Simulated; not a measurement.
**Ge3PdRu: one candidate of a structure search**

The task: take a trial cell of Ge3PdRu to zero force and stress.

Computed with an electronic-structure code (DFT PBE, scalar-relativistic, plane waves, PAW, unless a step's input says otherwise).

## 1. The starting structure

Symmetry: Pm-3m, No. 221, cubic system. Conventional cell: a = 4.115 Å, b = 4.115 Å, c = 4.115 Å, α = 90.00°, β = 90.00°, γ = 90.00°. Ge (site symmetry 4/mmm) is surrounded by 2 Pd at 2.06 Å. Around Ru (site symmetry m-3m) lie 12 Ge at 2.91 Å. Around Pd (site symmetry m-3m) lie 6 Ge at 2.06 Å.

Structure file:

```cif
data_structure
_symmetry_space_group_name_H-M 'Pm-3m'
_symmetry_Int_Tables_number 221
_cell_length_a 4.1149
_cell_length_b 4.1149
_cell_length_c 4.1149
_cell_angle_alpha 90.000
_cell_angle_beta 90.000
_cell_angle_gamma 90.000
_cell_volume 69.68
loop_
_atom_site_label
_atom_site_type_symbol
_atom_site_symmetry_multiplicity
_atom_site_Wyckoff_symbol
_atom_site_fract_x
_atom_site_fract_y
_atom_site_fract_z
_atom_site_occupancy
Ge1 Ge 3 d 0.00000 0.00000 0.50000 1
Ru1 Ru 1 b 0.50000 0.50000 0.50000 1
Pd1 Pd 1 a 0.00000 0.00000 0.00000 1
```

A structure generator made this guess: species swapped into a database cell of EuH3Pd (Pm-3m, No. 221), with Ru on the Eu sites and Ge on the H sites. Lengths come from tabulated atomic sizes and are only a guess.

## 2. A first look at the guess

input.yaml

```yaml
crystal:
  lattice:
    - [4.11490233, 0.0, 0.0]
    - [0.0, 4.11490233, 0.0]
    - [0.0, 0.0, 4.11490233]
  atoms:
    - { symbol: Ge, position: [0.0, 0.0, 0.5] }
    - { symbol: Ge, position: [0.0, 0.5, 0.0] }
    - { symbol: Ge, position: [0.5, 0.0, 0.0] }
    - { symbol: Ru, position: [0.5, 0.5, 0.5] }
    - { symbol: Pd, position: [0.0, 0.0, 0.0] }
basis:
  ecutwfc: 420
kpoints:
  mp_grid: { grid: [4, 4, 4] }
hamiltonian:
  xc: pbe
scf:
  occupations: { method: gaussian, width: 0.1 }
  lower_state_search: "off"
output:
  forces: true
  stress: true
  eigenvalues: true
```

Command:

```
$ dft run input.yaml --threads 1 --pin off --max-ram 2560MiB --backend cpu --events-out ev --progress --plain --runs-dir out
```

Output, cut to the lines that bear on the results:

```text
Warning: RAYON_NUM_THREADS=1 ignored (pool sized by the plan → 1); use --threads N
[...]
Pseudopotentials: kind: paw
Pseudopotential: Ge, paw, valence charge 14, recommended cutoff 420 eV (normal), Ge.paw
Pseudopotential: Ru, paw, valence charge 16, recommended cutoff 420 eV (normal), Ru.paw
Pseudopotential: Pd, paw, valence charge 18, recommended cutoff 420 eV (normal), Pd.paw
Functional definition: PBE
[...]
Crystal: 5 atoms, lattice volume = 69.675 Å³
Basis set: ecut = 420 eV, 1357 PW (Γ), exchange–correlation on 60×60×60 points (8 copies of the dense FFT grid, shifted against one another)
Bands: 46, of which v1, the nominal top of the filled ones, is band 38 counted from 1 (37 counted from 0)
[...]
SCF converged after 8 iterations
Free energy (F): -25724.513386 eV
[...]
E sigma→0 (E₀):  -25724.504718 eV
Entropy (-TS):   -0.017335 eV (-3.467 meV/atom)
Fermi energy:    19.187683 eV
[...]
--- Forces (eV/Å), atoms counted from 1 ---
  atom   1  Ge     0.00000000     0.00000000     0.00000000
  atom   2  Ge     0.00000000     0.00000000     0.00000000
  atom   3  Ge    -0.00000000    -0.00000000    -0.00000000
  atom   4  Ru     0.00000000     0.00000000     0.00000000
  atom   5  Pd    -0.00000000     0.00000000    -0.00000000
[...]
--- Stress (GPa, compression-positive) ---
       91.022657       0.000000       0.000000
       -0.000000      91.022657      -0.000000
        0.000000      -0.000000      91.022657
  P = ⅓ Tr σ = 91.0227 GPa (910.227 kbar)
--- Band table (eV; the first three rows and the last of 10) ---
[...]
```

Run time: 10 s. Hardware: 1 thread of Intel Xeon Platinum 8259CL at 2.50GHz (Skylake/Cascade Lake), shared host; peak memory 0.41 GiB.

Read-out: pressure 91.0 GPa, largest force 0.00 eV/Å, gap on this mesh none (metal). A cheap, loose relaxation comes first.

## 3. Coarse relaxation

input.yaml, as its differences from that of step 2:

```diff
@@ -24 +24,6 @@
   eigenvalues: true
+relax:
+  adjacent_minimum: "off"
+  f_tol: 0.04
+  max_steps: 70
+  cell: { stress_tol: 0.4 }
```

Command:

```
$ dft run input.yaml --threads 1 --pin off --max-ram 2560MiB --backend cpu --events-out ev --progress --plain --runs-dir out
```

Output:

```text
Warning: RAYON_NUM_THREADS=1 ignored (pool sized by the plan → 1); use --threads N
Engine: dft, x86_64-unknown-linux-gnu
Pseudopotentials: kind: paw
Pseudopotential: Ge, paw, valence charge 14, recommended cutoff 420 eV (normal), Ge.paw
Pseudopotential: Ru, paw, valence charge 16, recommended cutoff 420 eV (normal), Ru.paw
Pseudopotential: Pd, paw, valence charge 18, recommended cutoff 420 eV (normal), Pd.paw
Functional definition: PBE
  parameter kappa = 0.804
  parameter beta = 0.06672455060314922
  exchange = pbe_x(kappa = kappa, mu = beta*pi^2/3)
  correlation = pbe_c(beta = beta)
Crystal: 5 atoms, lattice volume = 69.675 Å³
Basis set: ecut = 420 eV, 1357 PW (Γ), exchange–correlation on 60×60×60 points (8 copies of the dense FFT grid, shifted against one another)
Bands: 46, of which v1, the nominal top of the filled ones, is band 38 counted from 1 (37 counted from 0)
Symmetry: 48 space group operations
Space group: Pm-3m (ITA 221), of the structure as read, at distance tolerance 4.1e-5 Å
k-points: 10 of 64
Non-local potential: Ge, projectors of the file, l = 0: 2, l = 1: 2, l = 2: 3, l = 3: 1
Non-local potential: Ru, projectors of the file, l = 0: 3, l = 1: 2, l = 2: 2, l = 3: 1
Non-local potential: Pd, projectors of the file, l = 0: 2, l = 1: 2, l = 2: 2, l = 3: 1
PAW form: soft (Blöchl's): semilocal exchange-correlation on the pseudo side does not see the compensation charge
PAW one-centre angular grid: Ge, 590 points (default); XC on 64 Gauss nodes
PAW one-centre angular grid: Ru, 590 points (default); XC on 64 Gauss nodes
PAW one-centre angular grid: Pd, 590 points (default); XC on 64 Gauss nodes
Initial density: superposition of atomic densities (neutral atoms: chi_scale 0, normalization atom), corrected by the library's trained network
Initial wavefunctions: pseudopotential atomic-orbital guess
Functional: x = pbe(κ = 0.804, μ = 0.2195149727645171), c = pbe(β = 0.06672455060314922)
SCF iter   1: F=—  HF=-25724.580725 eV  |F-HF|=—  |Δ(HF+E_count)|=         —  Δρ=2.08e-2  dr2=5.49e-1  ethr=1.77e-3  ⟨swp⟩=6.1  Hψ=1698  notcnv=0  defer=4
preconditioner: auto → Kerker (q_TF=auto, 2.768 Å⁻¹)  [metal: Δε(μ)=0.048 eV  Ē_g=19.349 eV  σ=0.100 eV  W_gap=0.25  n_scr=26 (ndim 8)  ℏωp=34.5 eV  f_vac=0.000  D(μ)=3.96/eV (n_scr^D=32)]
SCF iter   2: F=—  HF=-25724.538961 eV  |F-HF|=—  |Δ(HF+E_count)|=   4.18e-2  Δρ=1.10e-2  dr2=1.67e-1  ethr=7.22e-4  ⟨swp⟩=1.6  Hψ=551  notcnv=0  defer=7
SCF iter   3: F=—  HF=-25724.516922 eV  |F-HF|=—  |Δ(HF+E_count)|=   2.20e-2  Δρ=2.85e-3  dr2=1.88e-2  ethr=2.19e-4  ⟨swp⟩=1.3  Hψ=445  notcnv=0  defer=7
SCF iter   4: F=—  HF=-25724.513557 eV  |F-HF|=—  |Δ(HF+E_count)|=   3.37e-3  Δρ=7.86e-4  dr2=4.75e-4  ethr=2.48e-5  ⟨swp⟩=1.9  Hψ=543  notcnv=0  defer=8
SCF iter   5: F=—  HF=-25724.513373 eV  |F-HF|=—  |Δ(HF+E_count)|=   1.84e-4  Δρ=4.53e-4  dr2=1.11e-4  ethr=6.25e-7  ⟨swp⟩=2.0  Hψ=780  notcnv=0  defer=13
SCF iter   6: F=—  HF=-25724.513307 eV  |F-HF|=—  |Δ(HF+E_count)|=   6.57e-5  Δρ=1.26e-4  dr2=7.28e-6  ethr=1.46e-7  ⟨swp⟩=2.0  Hψ=734  notcnv=0  defer=13
SCF iter   7: F=—  HF=-25724.513386 eV  |F-HF|=—  |Δ(HF+E_count)|=   7.88e-5  Δρ=3.38e-5  dr2=1.17e-6  ethr=9.58e-9  ⟨swp⟩=2.7  Hψ=838  notcnv=0  defer=13
SCF iter   8: F=-25724.513386 eV  HF=-25724.513386 eV  |F-HF|=3.22e-9  |Δ(HF+E_count)|=   3.57e-8  Δρ=6.52e-6  dr2=2.13e-8  ethr=1.32e-10  ⟨swp⟩=7.9  Hψ=2035  notcnv=0
SCF 1 converged in 8 iterations: F = -25724.513386 eV  dr2 = 2.13e-8
relax step   1: F+E_penalty+E_count = -25724.51338564 eV  Δ(F+E_penalty+E_count) = +0.000e0 eV  max|allowed force component| = 1.159e-28 eV/Å  Δτ_max = 0.0000 Å  P = +91.023 GPa  Ω = 69.675 Å³  (8 SCF iters, dr2 threshold 1.00e-7 eV, accepted)
Crystal: 5 atoms, lattice volume = 80.370 Å³
Basis set: ecut = 420 eV, 1575 PW (Γ), exchange–correlation on 60×60×60 points (8 copies of the dense FFT grid, shifted against one another)
Initial density: handed on by an earlier stage of this run
Initial wavefunctions: those handed on with the density
iter 1 solved again at ethr=3.49e-4 eV; its pass at ethr=3.10e-3 eV (dr2=2.65e-1 eV) is discarded
SCF iter   1: F=—  HF=-25728.835850 eV  |F-HF|=—  |Δ(HF+E_count)|=         —  Δρ=1.25e-2  dr2=2.74e-1  ethr=3.49e-4  ⟨swp⟩=2.1  Hψ=2152  notcnv=0
preconditioner: auto → Kerker (q_TF=auto, 2.703 Å⁻¹)  [metal: Δε(μ)=0.060 eV  Ē_g=18.390 eV  σ=0.100 eV  W_gap=0.31  n_scr=26 (ndim 8)  ℏωp=32.1 eV  f_vac=0.000  D(μ)=5.43/eV (n_scr^D=56)]
SCF iter   2: F=—  HF=-25728.808719 eV  |F-HF|=—  |Δ(HF+E_count)|=   2.71e-2  Δρ=7.37e-3  dr2=9.70e-2  ethr=3.49e-4  ⟨swp⟩=1.2  Hψ=462  notcnv=0
SCF iter   3: F=—  HF=-25728.792682 eV  |F-HF|=—  |Δ(HF+E_count)|=   1.60e-2  Δρ=1.68e-3  dr2=4.19e-3  ethr=1.28e-4  ⟨swp⟩=2.2  Hψ=576  notcnv=0
SCF iter   4: F=—  HF=-25728.791117 eV  |F-HF|=—  |Δ(HF+E_count)|=   1.57e-3  Δρ=7.49e-4  dr2=7.53e-4  ethr=5.52e-6  ⟨swp⟩=2.0  Hψ=798  notcnv=0
SCF iter   5: F=—  HF=-25728.790903 eV  |F-HF|=—  |Δ(HF+E_count)|=   2.14e-4  Δρ=3.67e-4  dr2=9.20e-5  ethr=9.91e-7  ⟨swp⟩=2.0  Hψ=712  notcnv=0
SCF iter   6: F=—  HF=-25728.791051 eV  |F-HF|=—  |Δ(HF+E_count)|=   1.49e-4  Δρ=6.93e-5  dr2=3.54e-6  ethr=1.21e-7  ⟨swp⟩=2.0  Hψ=573  notcnv=0
SCF iter   7: F=-25728.791051 eV  HF=-25728.791052 eV  |F-HF|=1.82e-7  |Δ(HF+E_count)|=   8.61e-8  Δρ=1.92e-5  dr2=2.73e-7  ethr=6.58e-10  ⟨swp⟩=7.5  Hψ=1979  notcnv=0
SCF 2 converged in 7 iterations: F = -25728.791051 eV  dr2 = 2.73e-7
relax step   2: F+E_penalty+E_count = -25728.79105135 eV  Δ(F+E_penalty+E_count) = -4.278e0 eV  max|allowed force component| = 4.746e-29 eV/Å  Δτ_max = 0.0000 Å  P = +42.520 GPa  Ω = 80.370 Å³  energy of the carried Pulay correction = -6.779e-3 eV  (7 SCF iters, dr2 threshold 5.00e-7 eV, accepted)
Crystal: 5 atoms, lattice volume = 92.107 Å³
Basis set: ecut = 420 eV, 1791 PW (Γ), exchange–correlation on 60×60×60 points (8 copies of the dense FFT grid, shifted against one another)
iter 1 solved again at ethr=6.53e-4 eV; its pass at ethr=3.10e-3 eV (dr2=4.96e-1 eV) is discarded
SCF iter   1: F=—  HF=-25730.865844 eV  |F-HF|=—  |Δ(HF+E_count)|=         —  Δρ=1.58e-2  dr2=5.06e-1  ethr=6.53e-4  ⟨swp⟩=1.1  Hψ=2147  notcnv=0
preconditioner: auto → Kerker (q_TF=auto, 2.642 Å⁻¹)  [metal: Δε(μ)=0.103 eV  Ē_g=17.626 eV  σ=0.100 eV  W_gap=0.45  n_scr=26 (ndim 8)  ℏωp=30.0 eV  f_vac=0.000  D(μ)=5.91/eV (n_scr^D=56)]
SCF iter   2: F=—  HF=-25730.800461 eV  |F-HF|=—  |Δ(HF+E_count)|=   6.54e-2  Δρ=8.09e-3  dr2=1.46e-1  ethr=6.53e-4  ⟨swp⟩=2.0  Hψ=551  notcnv=0
SCF iter   3: F=—  HF=-25730.774423 eV  |F-HF|=—  |Δ(HF+E_count)|=   2.60e-2  Δρ=1.88e-3  dr2=4.19e-3  ethr=1.92e-4  ⟨swp⟩=1.6  Hψ=544  notcnv=0
SCF iter   4: F=—  HF=-25730.773655 eV  |F-HF|=—  |Δ(HF+E_count)|=   7.69e-4  Δρ=7.18e-4  dr2=6.78e-4  ethr=5.51e-6  ⟨swp⟩=2.1  Hψ=840  notcnv=0
SCF iter   5: F=—  HF=-25730.773217 eV  |F-HF|=—  |Δ(HF+E_count)|=   4.38e-4  Δρ=2.82e-4  dr2=7.99e-5  ethr=8.92e-7  ⟨swp⟩=2.0  Hψ=685  notcnv=0
SCF iter   6: F=—  HF=-25730.773169 eV  |F-HF|=—  |Δ(HF+E_count)|=   4.82e-5  Δρ=9.06e-5  dr2=1.04e-5  ethr=1.05e-7  ⟨swp⟩=2.0  Hψ=569  notcnv=0
SCF iter   7: F=—  HF=-25730.773168 eV  |F-HF|=—  |Δ(HF+E_count)|=   2.88e-7  Δρ=2.46e-5  dr2=6.55e-7  ethr=1.37e-8  ⟨swp⟩=2.0  Hψ=544  notcnv=0
SCF iter   8: F=-25730.773168 eV  HF=-25730.773168 eV  |F-HF|=3.86e-9  |Δ(HF+E_count)|=   7.20e-8  Δρ=7.59e-6  dr2=5.48e-8  ethr=6.58e-10  ⟨swp⟩=8.0  Hψ=1682  notcnv=0
SCF 3 converged in 8 iterations: F = -25730.773168 eV  dr2 = 5.48e-8
relax step   3: F+E_penalty+E_count = -25730.77316845 eV  Δ(F+E_penalty+E_count) = -1.982e0 eV  max|allowed force component| = 1.513e-29 eV/Å  Δτ_max = 0.0000 Å  P = +14.632 GPa  Ω = 92.107 Å³  energy of the carried Pulay correction = -1.320e-2 eV  (8 SCF iters, dr2 threshold 5.00e-7 eV, accepted)
[... 12 lines left out ...]
relax step   4: F+E_penalty+E_count = -25731.17805566 eV  Δ(F+E_penalty+E_count) = -4.049e-1 eV  max|allowed force component| = 6.979e-29 eV/Å  Δτ_max = 0.0000 Å  P = +3.054 GPa  Ω = 99.731 Å³  energy of the carried Pulay correction = -1.690e-2 eV  (7 SCF iters, dr2 threshold 5.00e-7 eV, accepted)
[... 12 lines left out ...]
relax step   5: F+E_penalty+E_count = -25731.19841029 eV  Δ(F+E_penalty+E_count) = -2.035e-2 eV  max|allowed force component| = 1.709e-29 eV/Å  Δτ_max = 0.0000 Å  P = -0.467 GPa  Ω = 102.445 Å³  energy of the carried Pulay correction = -1.814e-2 eV  (7 SCF iters, dr2 threshold 5.00e-7 eV, accepted)
[... 11 lines left out ...]
relax step   6: F+E_penalty+E_count = -25731.19911593 eV  Δ(F+E_penalty+E_count) = -7.056e-4 eV  max|allowed force component| = 3.985e-29 eV/Å  Δτ_max = 0.0000 Å  P = -0.002 GPa  Ω = 102.076 Å³  energy of the carried Pulay correction = -1.797e-2 eV  (6 SCF iters, dr2 threshold 5.00e-7 eV, accepted)
[... 13 lines left out ...]
relax step   7: F+E_penalty+E_count = -25731.39513531 eV  Δ(F+E_penalty+E_count) = -1.960e-1 eV  max|allowed force component| = 1.483e-29 eV/Å  Δτ_max = 0.0000 Å  P = +3.632 GPa  Ω = 102.076 Å³  stress off target by 3.63e0 GPa  SCF on the basis re-selected at this cell (its energy is not comparable with the rows above)  (8 SCF iters)
[... 12 lines left out ...]
relax step   8: F+E_penalty+E_count = -25731.43680644 eV  Δ(F+E_penalty+E_count) = -4.167e-2 eV  max|allowed force component| = 9.401e-30 eV/Å  Δτ_max = 0.0000 Å  P = +1.181 GPa  Ω = 104.948 Å³  energy of the carried Pulay correction = -8.947e-4 eV  (6 SCF iters, dr2 threshold 5.00e-7 eV, accepted)
[... 10 lines left out ...]
relax step   9: F+E_penalty+E_count = -25731.44184442 eV  Δ(F+E_penalty+E_count) = -5.038e-3 eV  max|allowed force component| = 1.191e-29 eV/Å  Δτ_max = 0.0000 Å  P = +0.028 GPa  Ω = 106.465 Å³  energy of the carried Pulay correction = -1.502e-3 eV  (6 SCF iters, dr2 threshold 5.00e-7 eV, accepted)
iter 1 solved again at ethr=2.85e-7 eV; its pass at ethr=3.10e-3 eV (dr2=2.17e-4 eV) is discarded
SCF iter   1: F=—  HF=-25731.431851 eV  |F-HF|=—  |Δ(HF+E_count)|=         —  Δρ=1.14e-3  dr2=6.65e-5  ethr=2.85e-7  ⟨swp⟩=2.8  Hψ=2602  notcnv=0
preconditioner: auto → Kerker (q_TF=auto, 2.579 Å⁻¹)  [metal: Δε(μ)=0.046 eV  Ē_g=16.889 eV  σ=0.100 eV  W_gap=0.24  n_scr=26 (ndim 8)  ℏωp=27.9 eV  f_vac=0.000  D(μ)=10.55/eV (n_scr^D=146)]
SCF iter   2: F=—  HF=-25731.440281 eV  |F-HF|=—  |Δ(HF+E_count)|=   8.43e-3  Δρ=5.78e-4  dr2=1.06e-5  ethr=8.75e-8  ⟨swp⟩=2.0  Hψ=603  notcnv=0
SCF iter   3: F=—  HF=-25731.442587 eV  |F-HF|=—  |Δ(HF+E_count)|=   2.31e-3  Δρ=2.03e-4  dr2=3.85e-6  ethr=1.39e-8  ⟨swp⟩=2.0  Hψ=598  notcnv=0
SCF iter   4: F=—  HF=-25731.442892 eV  |F-HF|=—  |Δ(HF+E_count)|=   3.05e-4  Δρ=1.56e-5  dr2=2.35e-7  ethr=5.07e-9  ⟨swp⟩=2.0  Hψ=610  notcnv=0
SCF iter   5: F=—  HF=-25731.442892 eV  |F-HF|=—  |Δ(HF+E_count)|=   1.49e-7  Δρ=5.62e-6  dr2=4.85e-8  ethr=3.09e-10  ⟨swp⟩=2.0  Hψ=778  notcnv=0
SCF iter   6: F=—  HF=-25731.442892 eV  |F-HF|=—  |Δ(HF+E_count)|=   1.58e-8  Δρ=1.72e-6  dr2=3.42e-9  ethr=6.39e-11  ⟨swp⟩=2.0  Hψ=622  notcnv=0
SCF iter   7: F=-25731.442892 eV  HF=-25731.442892 eV  |F-HF|=5.71e-10  |Δ(HF+E_count)|=  4.62e-10  Δρ=6.44e-7  dr2=6.18e-10  ethr=4.21e-12  ⟨swp⟩=4.3  Hψ=1425  notcnv=0
SCF 10 converged in 7 iterations: F = -25731.442892 eV  dr2 = 6.18e-10
relax step  10: F+E_penalty+E_count = -25731.44289209 eV  Δ(F+E_penalty+E_count) = -1.048e-3 eV  max|allowed force component| = 1.384e-29 eV/Å  Δτ_max = 0.0000 Å  P = -0.007 GPa  Ω = 106.465 Å³  stress off target by 6.95e-3 GPa  SCF on the basis re-selected at this cell (its energy is not comparable with the rows above)  (7 SCF iters)
basis re-selected at this cell: Δ(F+E_penalty+E_count) = -1.048e-3 eV, ΔP = -0.035 GPa vs the last step (what re-selecting the basis moved, of the pressure what is left beyond the Pulay correction that the steps carried, after the strain that the cell walked since its last selection, with what the two solves' SCF thresholds leave and, on support functions, any second-order correction that the steps lacked; it is no measure of the basis error at this ecutwfc). This SCF's stress stands 6.95e-3 GPa from its target on what of the cell is left free (relax.cell.stress_tol is 4.00e-1 GPa) and its largest allowed force component is 1.38e-29 eV/Å (relax.f_tol is 4.00e-2 eV/Å): within both
SCF converged after 7 iterations
Free energy (F): -25731.442892 eV
Harris-Foulkes:  -25731.442892 eV  (|F-HF|=5.71e-10)
Internal energy: -25731.390010 eV  (E = F + TS)
E sigma→0 (E₀):  -25731.416451 eV
Entropy (-TS):   -0.052882 eV (-10.576 meV/atom)
Fermi energy:    10.799987 eV
--- Per-component energies (eV) ---
  E_band       = -910.920167
  E_kinetic    = 1358.143128
  E_local      = -11773.966205  (includes V_loc(G=0)·N_el)
  E_nonlocal   = 1812.089211
  E_hartree    = 4903.935022
  E_xc         = -580.972527
  E_vxc        = -637.521200  (∫ρ·V_xc dr)
  E_paw        = -13264.367406  (= ΣΔE_a)
  E_vpaw       = -1477.536875  (= ΣTr[D̂ρ^β])
  E_aug_tail   = 0.001027  (compensation charges beyond the density's cutoff)
  E_ewald      = -8186.252259
  E_smearing   = -0.052882  (= −TS)
  E_closure    = 0.000000  (closes the sum)
  Σ components = -25731.442892   (vs F -25731.442892, Δ=0.00e0)
--- Forces (eV/Å), atoms counted from 1 ---
  atom   1  Ge     0.00000000    -0.00000000    -0.00000000
  atom   2  Ge     0.00000000     0.00000000    -0.00000000
  atom   3  Ge    -0.00000000     0.00000000     0.00000000
  atom   4  Ru     0.00000000    -0.00000000    -0.00000000
  atom   5  Pd    -0.00000000    -0.00000000    -0.00000000
  max |Σ_I F_I| component: 1.49e-29 eV/Å
--- Stress (GPa, compression-positive) ---
       -0.006947       0.000000       0.000000
       -0.000000      -0.006947      -0.000000
        0.000000      -0.000000      -0.006947
  P = ⅓ Tr σ = -0.0069 GPa (-0.069 kbar)
--- Band table (eV; the first three rows and the last of 10) ---
  k-point 0: bands = ["-74.9448", "-60.5235", "-40.7225", "-40.7225", "-40.7225", "-30.5486", "-30.5486", "-30.5486", "-14.0787", "-14.0787", "-14.0711", "-14.0711", "-14.0711", "-14.0624", "-14.0533", "-14.0493", "-14.0493", "-14.0448", "-14.0448", "-14.0448", "-13.9912", "-13.9912", "-13.9912", "-0.2581", "2.5225", "2.5225", "6.5966", "6.5966", "6.5966", "7.7885", "7.7885", "7.7885", "8.8736", "8.8736", "10.4380", "10.4380", "10.4380", "10.8777", "10.8777", "11.4370", "12.5180", "12.5180", "12.5180", "13.7930", "13.7930", "13.7930"]
  k-point 1: bands = ["-74.9447", "-60.5235", "-40.7237", "-40.7226", "-40.7226", "-30.5489", "-30.5486", "-30.5486", "-14.0783", "-14.0753", "-14.0703", "-14.0703", "-14.0702", "-14.0590", "-14.0563", "-14.0492", "-14.0458", "-14.0393", "-14.0370", "-14.0370", "-13.9988", "-13.9988", "-13.9912", "0.0798", "2.4127", "2.5751", "6.0666", "6.3581", "6.3581", "6.6081", "8.0285", "8.0285", "8.9417", "9.6845", "10.1118", "10.4243", "10.5292", "10.5292", "10.7228", "12.5949", "12.5949", "12.9042", "12.9141", "13.1929", "13.6714", "13.6714"]
  k-point 2: bands = ["-74.9447", "-60.5235", "-40.7250", "-40.7226", "-40.7226", "-30.5491", "-30.5486", "-30.5486", "-14.0780", "-14.0700", "-14.0696", "-14.0696", "-14.0691", "-14.0614", "-14.0578", "-14.0491", "-14.0468", "-14.0269", "-14.0188", "-14.0188", "-14.0165", "-14.0165", "-13.9912", "0.5892", "2.0905", "2.6299", "5.1997", "6.1843", "6.1843", "6.6198", "8.1551", "8.1551", "9.1684", "9.3939", "9.6902", "10.4104", "10.6938", "11.0427", "11.0427", "11.8264", "11.8264", "12.2885", "13.1146", "14.1910", "14.1910", "16.1907"]
  k-point 9: bands = ["-74.9446", "-60.5235", "-40.7250", "-40.7250", "-40.7250", "-30.5490", "-30.5490", "-30.5490", "-14.0799", "-14.0732", "-14.0732", "-14.0732", "-14.0641", "-14.0641", "-14.0327", "-14.0327", "-14.0327", "-14.0161", "-14.0161", "-14.0161", "-14.0071", "-14.0071", "-14.0071", "2.7235", "2.7235", "2.7235", "5.0095", "5.2354", "5.2354", "5.4872", "5.4872", "5.4872", "9.6682", "9.6682", "9.6682", "10.6734", "10.6734", "10.8110", "10.8110", "10.8110", "11.1048", "15.3927", "15.3927", "15.3927", "18.3634", "18.3634"]
--- Relaxed structure (8 steps of the walk, 8 accepted, 2 SCFs on fresh bases) ---
  F+E_penalty+E_count = -25731.44289209 eV   max|allowed force component| = 1.384e-29 eV/Å   (the final SCF, on the basis selected at the relaxed cell)
  cell:  # Å, volume = 106.4648 Å³
    - [4.739531275635474, -2.0533221855003493e-33, 9.629649721936178e-34]
    - [-5.134810096519928e-33, 4.739531275635474, 7.222237291452134e-35]
    - [5.135813185032629e-34, 7.222237291452134e-35, 4.739531275635474]
  atoms:
    - { symbol: Ge, position: [8.410054701704292e-37, -2.072042462936345e-37, 0.5] }
    - { symbol: Ge, position: [-1.3407333585209302e-37, 0.5, -1.2188485075122632e-37] }
    - { symbol: Ge, position: [0.5, 7.67874559769503e-37, 1.2188485075086282e-37] }
    - { symbol: Ru, position: [0.5, 0.5, 0.5] }
    - { symbol: Pd, position: [-2.559581865943185e-37, -8.531939550068136e-38, 1.2188485074022965e-37] }
```

Wall time 31 s (1 thread of Intel Xeon Platinum 8259CL at 2.50GHz (Skylake/Cascade Lake), shared host); peak memory 0.47 GiB.

The steps of the relaxation:

| step | energy from step 1 (eV/cell) | largest force component (eV/Å) | pressure (GPa) | volume (Å³) |
| --- | --- | --- | --- | --- |
| 1 | 0.0000 | 0.0000 | 91.02 | 69.68 |
| 2 | -4.2777 | 0.0000 | 42.52 | 80.37 |
| 3 | -6.2598 | 0.0000 | 14.63 | 92.11 |
| 4 | -6.6647 | 0.0000 | 3.05 | 99.73 |
| 5 | -6.6850 | 0.0000 | -0.47 | 102.44 |
| 6 | -6.6857 | 0.0000 | 0.00 | 102.08 |
| 7 | -6.8817 | 0.0000 | 3.63 | 102.08 |
| 8 | -6.9234 | 0.0000 | 1.18 | 104.95 |
| 9 | -6.9285 | 0.0000 | 0.03 | 106.46 |
| 10 | -6.9295 | 0.0000 | -0.01 | 106.46 |

Step 1 is the start. Steps 7, 10 each repeat the geometry before them on a plane-wave basis chosen anew, so the energy can jump there without any move.

|  | before | after | change |
| --- | --- | --- | --- |
| a (Å) | 4.115 | 4.740 | +15.2 % |
| b (Å) | 4.115 | 4.740 | +15.2 % |
| c (Å) | 4.115 | 4.740 | +15.2 % |
| volume (Å³/atom) | 13.94 | 21.29 | +52.8 % |
| shortest distance (Å) | 2.057 | 2.370 | +15.2 % |
| space group (0.01 Å) | Pm-3m | Pm-3m | same |

Forces and stress were held to the start's 48 operations: a distortion of lower symmetry was not tested.

(Part 1 of 3 ends here.)
